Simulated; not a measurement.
## CmAs: single point with PBE

The system is CmAs.

```
CELL_PARAMETERS angstrom
0.00000 2.95050 2.95050
2.95050 0.00000 2.95050
2.95050 2.95050 0.00000
ATOMIC_POSITIONS crystal
Cm 0.50000 0.50000 0.50000
As 0.00000 0.00000 0.00000
```

| Item | Value |
| --- | --- |
| Program | unnamed code |
| Task | single point |
| Functional | PBE |
| Potentials or basis | all-electron LAPW, scalar-relativistic |
| Cutoff | 232 eV (chosen from the basis error) |
| Basis error allowed | 0.001 eV/atom |
| k mesh | 8 × 8 × 8 |
| Occupations | gaussian, width 0.02 eV |
| Spin | collinear spin, ferromagnetic start |
| Starting moments | [7.0, 0.0] μB |

The pressure is 1.1 GPa. The band gap on the k mesh is none (metal or under the smearing width). The net moment is 6.99 μB per cell. The absolute moment is 7.16 μB per cell and the site moments are Cm +6.88; As -0.08 μB.

Levels at points of the mesh, in eV from the Fermi level:
Spin up:
| k point | band 30 | band 31 | band 32 | band 33 | band 34 | band 35 |
| --- | --- | --- | --- | --- | --- | --- |
| (0.00, 0.00, 0.00) | 1.08 | 1.08 | 1.08 | 1.12 | 1.12 | 1.12 |
| (0.00, 0.00, -0.50) | -2.67 | -2.34 | -2.34 | 3.93 | 3.93 | 4.00 |
| (0.00, -0.50, -0.50) | -2.27 | -0.91 | 0.00 | 0.00 | 2.99 | 3.41 |
Spin down:
| k point | band 23 | band 24 | band 25 | band 26 | band 27 | band 28 |
| --- | --- | --- | --- | --- | --- | --- |
| (0.00, 0.00, 0.00) | -0.78 | -0.78 | -0.78 | 0.79 | 1.27 | 1.27 |
| (0.00, 0.00, -0.50) | -4.43 | -2.04 | -2.04 | 0.77 | 0.91 | 0.91 |
| (0.00, -0.50, -0.50) | -1.89 | -0.97 | -0.97 | -0.13 | 0.99 | 1.03 |

Run time: 18 s on 2 threads of Arm Neoverse V1, on a shared host, peak memory 0.47 GiB.

Caveat: an open f shell can end in a state above the lowest; the magnetic or orbital state may not be the lowest; spin-orbit coupling is left out, which moves the levels of the heavy elements. The state reached can hang on the start; a lower one may exist.
